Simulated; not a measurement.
# HoTaGe3: the cost of one run

Program: an electronic-structure code. Level of theory: DFT PBE, scalar-relativistic, plane waves, PAW; 4f electrons in the core of a trivalent norm-conserving potential. These are calculated values, not measurements.

## Step 1: The structure to begin with

Symmetry: Pm-3m, No. 221, cubic system. The conventional cell has a = 4.621 Å, b = 4.621 Å, c = 4.621 Å, α = 90.00°, β = 90.00°, γ = 90.00°. Around Ho (site symmetry m-3m) lie 12 Ge at 3.27 Å. Ta (site symmetry m-3m) is surrounded by 6 Ge at 2.31 Å. Around Ge (site symmetry 4/mmm) lie 2 Ta at 2.31 Å.

Structure file:

```xyz
5
Lattice="4.6205 0.0000 0.0000 0.0000 4.6205 0.0000 0.0000 0.0000 4.6205" Properties=species:S:1:pos:R:3 pbc="T T T"
Ho    2.3103    2.3103    2.3103
Ta    0.0000    0.0000    0.0000
Ge    0.0000    2.3103    0.0000
Ge    0.0000    0.0000    2.3103
Ge    2.3103    0.0000    0.0000
```

Recipe of the guess: species swapped into a database cell of SrZrO3 (Pm-3m, No. 221), with Ho on the Sr sites, Ta on the Zr sites and Ge on the O sites. Lengths come from tabulated atomic sizes and are only a guess.

## Step 2: A first look at the guess

The input, input.yaml:

```yaml
crystal:
  lattice:
    - [4.62051188, 0.0, 0.0]
    - [0.0, 4.62051188, 0.0]
    - [0.0, 0.0, 4.62051188]
  atoms:
    - { symbol: Ho, position: [0.5, 0.5, 0.5] }
    - { symbol: Ta, position: [0.0, 0.0, 0.0] }
    - { symbol: Ge, position: [0.0, 0.5, 0.0] }
    - { symbol: Ge, position: [0.0, 0.0, 0.5] }
    - { symbol: Ge, position: [0.5, 0.0, 0.0] }
basis:
  ecutwfc: 690
kpoints:
  mp_grid: { grid: [4, 4, 4] }
hamiltonian:
  xc: pbe
  pseudopotentials:
    kind: paw
    paw: { Ho: "pseudopotentials/pbe/nc/lanthanide_3plus/Ho.nc.paw" }
scf:
  occupations: { method: gaussian, width: 0.1 }
  lower_state_search: "off"
output:
  forces: true
  stress: true
  eigenvalues: true
```

Command:

```bash
dft run input.yaml --threads 1 --pin off --max-ram 2560MiB --backend cpu --events-out ev --progress --plain --runs-dir out
```

What time and memory should one allow on 1 thread of Arm Neoverse V1, shared host?

About 6.3 s, with a peak of 0.41 GiB.
